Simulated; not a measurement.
# Sn3W: what a guessed cell relaxes into, part 3 of 4

Where does this trial cell of Sn3W go when cell and atoms are let free?

DFT PBE, scalar-relativistic, plane waves, PAW. Earlier steps stand in the parts before.

## Step 4: Final relaxation

The end of the coarse run is made exact in the group found at a tolerance of 0.06 Å and reduced to its primitive cell, now 4 atoms.

The input, input.yaml:

```yaml
crystal:
  lattice:
    - [3.7052119691, 2.1392051278, 3.0913029945]
    - [-3.7052119691, 2.1392051278, 3.0913029945]
    - [0.0, -4.2784102556, 3.0913029945]
  atoms:
    - { symbol: Sn, position: [0.0, 0.5, 0.0] }
    - { symbol: Sn, position: [0.5, 0.0, 0.0] }
    - { symbol: Sn, position: [0.0, 0.0, 0.5] }
    - { symbol: W, position: [0.0, 0.0, 0.0] }
basis:
  ecutwfc: 420
kpoints:
  mp_grid: { grid: [6, 6, 6] }
hamiltonian:
  xc: pbe
scf:
  occupations: { method: gaussian, width: 0.02 }
output:
  forces: true
  stress: true
  eigenvalues: true
  write_density: true
  write_potential: true
  elf: true
  volumetric_format: npy
relax:
  adjacent_minimum: "off"
  f_tol: 0.01
  max_steps: 80
  cell: { stress_tol: 0.05 }
```

The run is started by

```
$ dft run input.yaml --threads 1 --pin off --max-ram 2560MiB --backend cpu --events-out ev --progress --plain --runs-dir out
```

What it wrote:

```text
Warning: RAYON_NUM_THREADS=1 ignored (pool sized by the plan → 1); use --threads N
Engine: dft, x86_64-unknown-linux-gnu
Pseudopotentials: kind: paw
Pseudopotential: Sn, paw, valence charge 14, recommended cutoff 420 eV (normal), Sn.paw
Pseudopotential: W, paw, valence charge 14, recommended cutoff 420 eV (normal), W.paw
Functional definition: PBE
  parameter kappa = 0.804
  parameter beta = 0.06672455060314922
  exchange = pbe_x(kappa = kappa, mu = beta*pi^2/3)
  correlation = pbe_c(beta = beta)
Crystal: 4 atoms, lattice volume = 147.014 Å³
Basis set: ecut = 420 eV, 2897 PW (Γ), exchange–correlation on 72×72×72 points (8 copies of the dense FFT grid, shifted against one another)
Bands: 34, of which v1, the nominal top of the filled ones, is band 28 counted from 1 (27 counted from 0)
Symmetry: 12 space group operations
Space group: R-3m (ITA 166), of the structure as read, at distance tolerance 5.3e-5 Å
k-points: 32 of 216
Non-local potential: Sn, projectors of the file, l = 0: 2, l = 1: 2, l = 2: 2, l = 3: 2
Non-local potential: W, projectors of the file, l = 0: 3, l = 1: 2, l = 2: 2, l = 3: 1
PAW form: soft (Blöchl's): semilocal exchange-correlation on the pseudo side does not see the compensation charge
PAW one-centre angular grid: Sn, 590 points (default); XC on 64 Gauss nodes
PAW one-centre angular grid: W, 590 points (default); XC on 64 Gauss nodes
Initial density: superposition of atomic densities (neutral atoms: chi_scale 0, normalization atom), corrected by the library's trained network
Initial wavefunctions: pseudopotential atomic-orbital guess
Functional: x = pbe(κ = 0.804, μ = 0.2195149727645171), c = pbe(β = 0.06672455060314922)
SCF iter   1: F=—  HF=-28455.795760 eV  |F-HF|=—  |Δ(HF+E_count)|=         —  Δρ=3.53e-3  dr2=2.27e-2  ethr=1.77e-3  ⟨swp⟩=7.2  Hψ=4494  notcnv=0
preconditioner: auto → Resta (q_TF=auto, 2.323 Å⁻¹)  ε∞=2.6  [insulator: Δε(μ)=0.487 eV  Ē_g=16.894 eV  σ=0.020 eV  W_gap=1.00  n_scr=26 (ndim 8)  ℏωp=21.2 eV  f_vac=0.189  D(μ)=0.00/eV (n_scr^D=0)  ε∞_Penn≈2.6]
SCF iter   2: F=—  HF=-28455.798586 eV  |F-HF|=—  |Δ(HF+E_count)|=   2.83e-3  Δρ=2.12e-3  dr2=7.06e-3  ethr=4.05e-5  ⟨swp⟩=2.4  Hψ=1775  notcnv=0  defer=48
SCF iter   3: F=—  HF=-28455.801387 eV  |F-HF|=—  |Δ(HF+E_count)|=   2.80e-3  Δρ=1.24e-3  dr2=5.67e-3  ethr=1.26e-5  ⟨swp⟩=2.2  Hψ=2059  notcnv=0  defer=48
SCF iter   4: F=—  HF=-28455.801993 eV  |F-HF|=—  |Δ(HF+E_count)|=   6.07e-4  Δρ=2.74e-4  dr2=2.17e-4  ethr=1.01e-5  ⟨swp⟩=2.1  Hψ=1476  notcnv=0  defer=48
SCF iter   5: F=—  HF=-28455.802153 eV  |F-HF|=—  |Δ(HF+E_count)|=   1.59e-4  Δρ=9.33e-5  dr2=3.89e-5  ethr=3.87e-7  ⟨swp⟩=2.0  Hψ=1340  notcnv=0  defer=48
SCF iter   6: F=—  HF=-28455.802152 eV  |F-HF|=—  |Δ(HF+E_count)|=   6.29e-7  Δρ=2.75e-5  dr2=1.57e-6  ethr=6.95e-8  ⟨swp⟩=3.0  Hψ=1819  notcnv=0  defer=48
SCF iter   7: F=-28455.802153 eV  HF=-28455.802153 eV  |F-HF|=1.42e-7  |Δ(HF+E_count)|=   1.17e-6  Δρ=5.06e-6  dr2=6.41e-8  ethr=1.79e-10  ⟨swp⟩=12.5  Hψ=8385  notcnv=0
SCF 1 converged in 7 iterations: F = -28455.802153 eV  dr2 = 6.41e-8
relax step   1: F+E_penalty+E_count = -28455.80215324 eV  Δ(F+E_penalty+E_count) = +0.000e0 eV  max|allowed force component| = 1.120e-28 eV/Å  Δτ_max = 0.0000 Å  P = +0.088 GPa  Ω = 147.014 Å³  (7 SCF iters, dr2 threshold 1.00e-7 eV, accepted)
Crystal: 4 atoms, lattice volume = 147.489 Å³
Basis set: ecut = 420 eV, 2921 PW (Γ), exchange–correlation on 72×72×72 points (8 copies of the dense FFT grid, shifted against one another)
Initial density: handed on by an earlier stage of this run
Initial wavefunctions: those handed on with the density
iter 1 solved again at ethr=1.34e-6 eV; its pass at ethr=3.10e-3 eV (dr2=7.52e-4 eV) is discarded
SCF iter   1: F=—  HF=-28455.802945 eV  |F-HF|=—  |Δ(HF+E_count)|=         —  Δρ=3.90e-4  dr2=6.01e-4  ethr=1.34e-6  ⟨swp⟩=2.9  Hψ=5526  notcnv=0
preconditioner: auto → Resta (q_TF=auto, 2.322 Å⁻¹)  ε∞=2.6  [insulator: Δε(μ)=0.430 eV  Ē_g=16.920 eV  σ=0.020 eV  W_gap=1.00  n_scr=26 (ndim 8)  ℏωp=21.2 eV  f_vac=0.196  D(μ)=0.00/eV (n_scr^D=0)  ε∞_Penn≈2.6]
SCF iter   2: F=—  HF=-28455.802892 eV  |F-HF|=—  |Δ(HF+E_count)|=   5.25e-5  Δρ=3.07e-4  dr2=3.07e-4  ethr=1.07e-6  ⟨swp⟩=2.0  Hψ=1365  notcnv=0
SCF iter   3: F=—  HF=-28455.802854 eV  |F-HF|=—  |Δ(HF+E_count)|=   3.88e-5  Δρ=1.35e-4  dr2=5.14e-5  ethr=5.48e-7  ⟨swp⟩=2.0  Hψ=1302  notcnv=0
SCF iter   4: F=—  HF=-28455.802842 eV  |F-HF|=—  |Δ(HF+E_count)|=   1.10e-5  Δρ=3.45e-5  dr2=2.88e-6  ethr=9.17e-8  ⟨swp⟩=2.0  Hψ=1363  notcnv=0
SCF iter   5: F=—  HF=-28455.802844 eV  |F-HF|=—  |Δ(HF+E_count)|=   1.03e-6  Δρ=8.23e-6  dr2=1.89e-7  ethr=5.14e-9  ⟨swp⟩=2.0  Hψ=1374  notcnv=0
SCF iter   6: F=-28455.802844 eV  HF=-28455.802844 eV  |F-HF|=1.32e-8  |Δ(HF+E_count)|=   1.66e-7  Δρ=1.58e-6  dr2=6.71e-9  ethr=1.22e-10  ⟨swp⟩=10.2  Hψ=7469  notcnv=0
SCF 2 converged in 6 iterations: F = -28455.802844 eV  dr2 = 6.71e-9
relax step   2: F+E_penalty+E_count = -28455.80284370 eV  Δ(F+E_penalty+E_count) = -6.905e-4 eV  max|allowed force component| = 2.109e-29 eV/Å  Δτ_max = 0.0000 Å  P = -0.093 GPa  Ω = 147.489 Å³  energy of the carried Pulay correction = -9.466e-5 eV  (6 SCF iters, dr2 threshold 6.82e-8 eV, accepted)
Crystal: 4 atoms, lattice volume = 147.418 Å³
Basis set: ecut = 420 eV, 2909 PW (Γ), exchange–correlation on 72×72×72 points (8 copies of the dense FFT grid, shifted against one another)
iter 1 solved again at ethr=8.61e-7 eV; its pass at ethr=3.10e-3 eV (dr2=4.82e-4 eV) is discarded
SCF iter   1: F=—  HF=-28455.803664 eV  |F-HF|=—  |Δ(HF+E_count)|=         —  Δρ=4.66e-4  dr2=5.12e-4  ethr=8.61e-7  ⟨swp⟩=2.3  Hψ=6448  notcnv=0
preconditioner: auto → Resta (q_TF=auto, 2.322 Å⁻¹)  ε∞=2.6  [insulator: Δε(μ)=0.441 eV  Ē_g=16.920 eV  σ=0.020 eV  W_gap=1.00  n_scr=26 (ndim 8)  ℏωp=21.2 eV  f_vac=0.195  D(μ)=0.00/eV (n_scr^D=0)  ε∞_Penn≈2.6]
SCF iter   2: F=—  HF=-28455.803594 eV  |F-HF|=—  |Δ(HF+E_count)|=   7.05e-5  Δρ=2.70e-4  dr2=1.70e-4  ethr=8.61e-7  ⟨swp⟩=1.7  Hψ=1144  notcnv=0
SCF iter   3: F=—  HF=-28455.803631 eV  |F-HF|=—  |Δ(HF+E_count)|=   3.77e-5  Δρ=2.78e-4  dr2=3.38e-4  ethr=3.03e-7  ⟨swp⟩=2.0  Hψ=1376  notcnv=0
SCF iter   4: F=—  HF=-28455.803585 eV  |F-HF|=—  |Δ(HF+E_count)|=   4.68e-5  Δρ=3.56e-5  dr2=2.24e-6  ethr=3.03e-7  ⟨swp⟩=2.0  Hψ=1354  notcnv=0
SCF iter   5: F=—  HF=-28455.803575 eV  |F-HF|=—  |Δ(HF+E_count)|=   9.47e-6  Δρ=4.84e-6  dr2=6.13e-8  ethr=1.82e-10  ⟨swp⟩=9.2  Hψ=8011  notcnv=0
SCF iter   6: F=-28455.803575 eV  HF=-28455.803575 eV  |F-HF|=9.76e-9  |Δ(HF+E_count)|=   6.19e-8  Δρ=1.48e-6  dr2=3.35e-9  ethr=1.09e-10  ⟨swp⟩=6.9  Hψ=6572  notcnv=0
SCF 3 converged in 6 iterations: F = -28455.803575 eV  dr2 = 3.35e-9
relax step   3: F+E_penalty+E_count = -28455.80357529 eV  Δ(F+E_penalty+E_count) = -7.316e-4 eV  max|allowed force component| = 3.366e-29 eV/Å  Δτ_max = 0.0000 Å  P = -0.060 GPa  Ω = 147.418 Å³  energy of the carried Pulay correction = -8.018e-5 eV  (6 SCF iters, dr2 threshold 1.02e-7 eV, accepted)
Crystal: 4 atoms, lattice volume = 147.268 Å³
iter 1 solved again at ethr=2.06e-7 eV; its pass at ethr=3.10e-3 eV (dr2=1.15e-4 eV) is discarded
SCF iter   1: F=—  HF=-28455.803707 eV  |F-HF|=—  |Δ(HF+E_count)|=         —  Δρ=1.62e-4  dr2=9.36e-5  ethr=2.06e-7  ⟨swp⟩=3.0  Hψ=5669  notcnv=0
preconditioner: auto → Resta (q_TF=auto, 2.322 Å⁻¹)  ε∞=2.6  [insulator: Δε(μ)=0.444 eV  Ē_g=16.923 eV  σ=0.020 eV  W_gap=1.00  n_scr=26 (ndim 8)  ℏωp=21.2 eV  f_vac=0.195  D(μ)=0.00/eV (n_scr^D=0)  ε∞_Penn≈2.6]
SCF iter   2: F=—  HF=-28455.803688 eV  |F-HF|=—  |Δ(HF+E_count)|=   1.88e-5  Δρ=1.20e-4  dr2=4.44e-5  ethr=1.67e-7  ⟨swp⟩=2.0  Hψ=1362  notcnv=0
SCF iter   3: F=—  HF=-28455.803682 eV  |F-HF|=—  |Δ(HF+E_count)|=   5.94e-6  Δρ=5.96e-5  dr2=1.08e-5  ethr=7.93e-8  ⟨swp⟩=2.0  Hψ=1318  notcnv=0
SCF iter   4: F=—  HF=-28455.803682 eV  |F-HF|=—  |Δ(HF+E_count)|=   4.23e-8  Δρ=2.38e-5  dr2=1.63e-6  ethr=1.93e-8  ⟨swp⟩=2.0  Hψ=1245  notcnv=0
SCF iter   5: F=—  HF=-28455.803682 eV  |F-HF|=—  |Δ(HF+E_count)|=   1.30e-7  Δρ=6.23e-6  dr2=1.27e-7  ethr=2.92e-9  ⟨swp⟩=2.0  Hψ=1323  notcnv=0
SCF iter   6: F=-28455.803682 eV  HF=-28455.803682 eV  |F-HF|=2.02e-9  |Δ(HF+E_count)|=   2.34e-8  Δρ=9.77e-7  dr2=3.13e-9  ethr=3.47e-11  ⟨swp⟩=7.6  Hψ=7205  notcnv=0
SCF 4 converged in 6 iterations: F = -28455.803682 eV  dr2 = 3.13e-9
relax step   4: F+E_penalty+E_count = -28455.80368203 eV  Δ(F+E_penalty+E_count) = -1.067e-4 eV  max|allowed force component| = 2.949e-29 eV/Å  Δτ_max = 0.0000 Å  P = -0.000 GPa  Ω = 147.268 Å³  energy of the carried Pulay correction = -5.018e-5 eV  (6 SCF iters, dr2 threshold 1.95e-8 eV, accepted)
Initial wavefunctions: pseudopotential atomic-orbital guess (no wavefunctions were taken with the density)
iter 1 solved again at ethr=5.27e-7 eV; its pass at ethr=3.10e-3 eV (dr2=2.95e-4 eV) is discarded
SCF iter   1: F=—  HF=-28455.803687 eV  |F-HF|=—  |Δ(HF+E_count)|=         —  Δρ=2.86e-5  dr2=7.31e-8  ethr=5.27e-7  ⟨swp⟩=3.1  Hψ=7135  notcnv=0
eigensolver tolerance schedule: the retry pair's looser diagonalisation over-reported the residual by 4041.46 of it (diagonalisation noise at 2.20 of the residual, at the tolerance the schedule requests for it); recorded, not acted on — ethr = c·dr2/N_el stays at c = 1.0e-1
preconditioner: auto → Resta (q_TF=auto, 2.322 Å⁻¹)  ε∞=2.6  [insulator: Δε(μ)=0.441 eV  Ē_g=16.923 eV  σ=0.020 eV  W_gap=1.00  n_scr=26 (ndim 8)  ℏωp=21.2 eV  f_vac=0.195  D(μ)=0.00/eV (n_scr^D=0)  ε∞_Penn≈2.6]
SCF iter   2: F=—  HF=-28455.803732 eV  |F-HF|=—  |Δ(HF+E_count)|=   4.51e-5  Δρ=1.45e-5  dr2=1.98e-8  ethr=1.30e-10  ⟨swp⟩=3.7  Hψ=2645  notcnv=0
SCF iter   3: F=—  HF=-28455.803750 eV  |F-HF|=—  |Δ(HF+E_count)|=   1.86e-5  Δρ=1.43e-6  dr2=1.78e-9  ethr=3.53e-11  ⟨swp⟩=3.0  Hψ=2112  notcnv=0
SCF iter   4: F=—  HF=-28455.803750 eV  |F-HF|=—  |Δ(HF+E_count)|=   9.37e-8  Δρ=5.60e-7  dr2=1.09e-9  ethr=3.19e-12  ⟨swp⟩=2.0  Hψ=1849  notcnv=0
SCF iter   5: F=—  HF=-28455.803750 eV  |F-HF|=—  |Δ(HF+E_count)|=  1.71e-10  Δρ=2.10e-7  dr2=6.42e-11  ethr=1.95e-12  ⟨swp⟩=2.0  Hψ=1238  notcnv=0
SCF iter   6: F=-28455.803750 eV  HF=-28455.803750 eV  |F-HF|=4.37e-11  |Δ(HF+E_count)|=  4.91e-10  Δρ=5.12e-8  dr2=8.32e-12  ethr=1.00e-12  ⟨swp⟩=6.5  Hψ=4836  notcnv=0
SCF 5 converged in 6 iterations: F = -28455.803750 eV  dr2 = 8.32e-12
relax step   5: F+E_penalty+E_count = -28455.80375037 eV  Δ(F+E_penalty+E_count) = -6.834e-5 eV  max|allowed force component| = 2.735e-29 eV/Å  Δτ_max = 0.0000 Å  P = -0.000 GPa  Ω = 147.268 Å³  stress off target by 8.42e-3 GPa  SCF on the basis re-selected at this cell (its energy is not comparable with the rows above)  (6 SCF iters)
basis re-selected at this cell: Δ(F+E_penalty+E_count) = -6.834e-5 eV, ΔP = -0.000 GPa vs the last step (what re-selecting the basis moved, of the pressure what is left beyond the Pulay correction that the steps carried, after the strain that the cell walked since its last selection, with what the two solves' SCF thresholds leave and, on support functions, any second-order correction that the steps lacked; it is no measure of the basis error at this ecutwfc). This SCF's stress stands 8.42e-3 GPa from its target on what of the cell is left free (relax.cell.stress_tol is 5.00e-2 GPa) and its largest allowed force component is 2.73e-29 eV/Å (relax.f_tol is 1.00e-2 eV/Å): within both
SCF converged after 6 iterations
Free energy (F): -28455.803750 eV
Harris-Foulkes:  -28455.803750 eV  (|F-HF|=4.37e-11)
Internal energy: -28455.803750 eV  (E = F + TS)
E sigma→0 (E₀):  -28455.803750 eV
Fermi energy:    7.044809 eV
--- Per-component energies (eV) ---
  E_band       = -684.421409
  E_kinetic    = 1007.933199
  E_local      = -5845.760492  (includes V_loc(G=0)·N_el)
  E_nonlocal   = -94.961098
  E_hartree    = 2982.256097
  E_xc         = -1411.559630
  E_vxc        = -522.800218  (∫ρ·V_xc dr)
  E_paw        = -20973.147318  (= ΣΔE_a)
  E_vpaw       = -1193.344856  (= ΣTr[D̂ρ^β])
  E_aug_tail   = -0.000070  (compensation charges beyond the density's cutoff)
  E_ewald      = -4120.564438
  E_smearing   = -0.000000  (= −TS)
  E_closure    = 0.000000  (closes the sum)
  Σ components = -28455.803750   (vs F -28455.803750, Δ=0.00e0)
--- Forces (eV/Å), atoms counted from 1 ---
  atom   1  Sn     0.00000000     0.00000000     0.00000000
  atom   2  Sn    -0.00000000     0.00000000    -0.00000000
  atom   3  Sn    -0.00000000     0.00000000     0.00000000
  atom   4  W      0.00000000     0.00000000     0.00000000
  max |Σ_I F_I| component: 2.52e-29 eV/Å
--- Stress (GPa, compression-positive) ---
        0.003620       0.000000       0.000000
        0.000000       0.003620       0.000000
        0.000000      -0.000000      -0.008424
  P = ⅓ Tr σ = -0.0004 GPa (-0.004 kbar)
--- Band table (eV; the first three rows and the last of 32) ---
  k-point 0: bands = ["-66.2365", "-30.5661", "-30.5651", "-30.5651", "-14.4174", "-14.4174", "-14.4004", "-14.4002", "-14.4002", "-14.3735", "-14.3000", "-14.2730", "-14.2730", "-14.2655", "-14.2654", "-14.2654", "-14.1688", "-14.1688", "-14.1688", "-2.2425", "0.6460", "0.6460", "4.9872", "4.9931", "4.9931", "6.8026", "6.8042", "6.8042", "8.7708", "8.7708", "8.7823", "9.2708", "9.5943", "9.5943"]
  k-point 1: bands = ["-66.2365", "-30.5682", "-30.5657", "-30.5651", "-14.4172", "-14.4147", "-14.4002", "-14.4001", "-14.4000", "-14.3760", "-14.2951", "-14.2729", "-14.2657", "-14.2616", "-14.2585", "-14.2584", "-14.1747", "-14.1747", "-14.1688", "-2.1156", "0.5361", "0.6638", "4.7327", "5.0504", "5.0541", "6.5251", "6.5270", "6.8088", "8.3958", "8.7597", "9.0729", "9.0804", "9.6158", "9.7138"]
  k-point 2: bands = ["-66.2364", "-30.5735", "-30.5659", "-30.5652", "-14.4168", "-14.4079", "-14.4000", "-14.3999", "-14.3995", "-14.3824", "-14.2916", "-14.2728", "-14.2662", "-14.2399", "-14.2398", "-14.2324", "-14.1913", "-14.1912", "-14.1688", "-1.7986", "0.2321", "0.7004", "4.3608", "5.2293", "5.2323", "6.0332", "6.0365", "6.8193", "7.6888", "7.8740", "9.5913", "9.5998", "9.8035", "9.8877"]
  k-point 31: bands = ["-66.2362", "-30.5773", "-30.5763", "-30.5763", "-14.4166", "-14.4053", "-14.4053", "-14.4050", "-14.3910", "-14.3910", "-14.2266", "-14.2262", "-14.2262", "-14.2108", "-14.2107", "-14.2107", "-14.2003", "-14.2003", "-14.2000", "0.4593", "0.4671", "0.4671", "1.9497", "3.9711", "3.9753", "3.9753", "4.8240", "4.8240", "9.0763", "9.0789", "9.0789", "9.8341", "11.4151", "11.4151"]
--- Relaxed structure (4 steps of the walk, 4 accepted, 1 SCFs on fresh bases) ---
  F+E_penalty+E_count = -28455.80375037 eV   max|allowed force component| = 2.735e-29 eV/Å   (the final SCF, on the basis selected at the relaxed cell)
  cell:  # Å, volume = 147.2684 Å³
    - [3.7327141778081954, 2.155083535365494, 3.0511914687358437]
    - [-3.7327141778081954, 2.155083535365494, 3.0511914687358437]
    - [1.5026681970122615e-33, -4.310167070730988, 3.0511914687358437]
  atoms:
    - { symbol: Sn, position: [0.0, 0.5, -2.7755575615628914e-17] }
    - { symbol: Sn, position: [0.5, 0.0, -2.7755575615628914e-17] }
    - { symbol: Sn, position: [-2.7755575615628914e-17, -2.7755575615628914e-17, 0.5] }
    - { symbol: W, position: [4.6636982817351187e-35, -4.6491953190683266e-35, -2.7409278986558023e-36] }
```

Wall time 99 s (1 thread of Intel Xeon at 2.50GHz (Skylake/Cascade Lake), shared host); peak memory 0.48 GiB.

The steps of the relaxation:

```
step  energy from step 1 (eV/cell)  largest force component (eV/Å)  pressure (GPa)  volume (Å³)
   1                        0.0000                          0.0000            0.09       147.01
   2                       -0.0007                          0.0000           -0.09       147.49
   3                       -0.0014                          0.0000           -0.06       147.42
   4                       -0.0015                          0.0000            0.00       147.27
   5                       -0.0016                          0.0000            0.00       147.27
```

Step 1 is the start. Step 5 repeats the geometry before it on a plane-wave basis chosen anew for that cell, so its energy need not be comparable with the rows above.

Lengths and angles in the start's conventional setting:

|  | before | after | change |
| --- | --- | --- | --- |
| a (Å) | 7.410 | 7.465 | +0.7 % |
| b (Å) | 7.410 | 7.465 | +0.7 % |
| c (Å) | 9.274 | 9.154 | -1.3 % |
| volume (Å³/atom) | 36.75 | 36.82 | +0.2 % |
| shortest distance (Å) | 2.639 | 2.640 | 0.0 % |
| space group (0.01 Å) | R-3m | Pm-3m | changed |

Forces and stress were held to the start's 12 operations: a distortion of lower symmetry was not tested.

Density in a lattice plane of the grid's cell (edges 5.28 and 5.28 Å, at 0.000 of the third edge), which holds Sn and W.

Ten even steps from '0' (0.01 e/Å³) to '9' (15.86 e/Å³):
```
332100000135753100000123
221000000012221000000012
110000000000000000000001
000000000000000000000000
000000000000000000000000
000000000000000000000000
000000000000000000000000
321000000000000000000012
753100000000000000000135
974100000000000000000147
753100000000000000000135
321000000000000000000012
000000000000000000000000
000000000000000000000000
000000000000000000000000
000000000000000000000000
110000000000000000000001
221000000012221000000012
332100000135753100000123
223200000148984100000232
```
Columns run along the first of these edges and rows up along the second, over one cell in 24 and 20 even steps from the bottom left corner. Atoms in the plane (fractional): Sn at (0.50, 0.00), Sn at (1.00, 0.50), W at (0.00, 1.00).

ELF in the same plane.

Ten even steps from ' ' (0.00) to '@' (0.68):
```
--**@@%%++==****++--..      ..--++****==++%%@@**
@@@@@@**====**##++==--......--==++##**====**@@@@
####++----==**##**==============**##**==----++##
==========++####**++==========++**####++========
********########**++++======++++**########******
******########**++==============++**########****
======++++****++==--::::::::::--==++****++++====
....--====++++==--::..      ..::--==++++====--..
    ..--========::..          ..::========--..  
      ::========::..          ..::========::    
    ..--========::..          ..::========--..  
....--====++++==--::..      ..::--==++++====--..
======++++****++==--::::::::::--==++****++++====
******########**++==============++**########****
********########**++++======++++**########******
==========++####**++==========++**####++========
####++----==**##**==============**##**==----++##
@@@@@@**====**##++==--......--==++##**====**@@@@
--**@@%%++==****++--..      ..--++****==++%%@@**
  ::%%@@**==****==::          ::==****==**@@%%::
```
Columns run along the first of these edges and rows up along the second, over one cell in 24 and 20 even steps from the bottom left corner. Atoms in the plane (fractional): Sn at (0.50, 0.00), Sn at (1.00, 0.50), W at (0.00, 1.00).

Both are smooth fields of the valence electrons: close to the nuclei they are not physical.

The highest ELF values outside the cores: 0.53 beside Sn, off the lines to its neighbours, 1.5 Å from Sn.

[end of part 3 of 4]
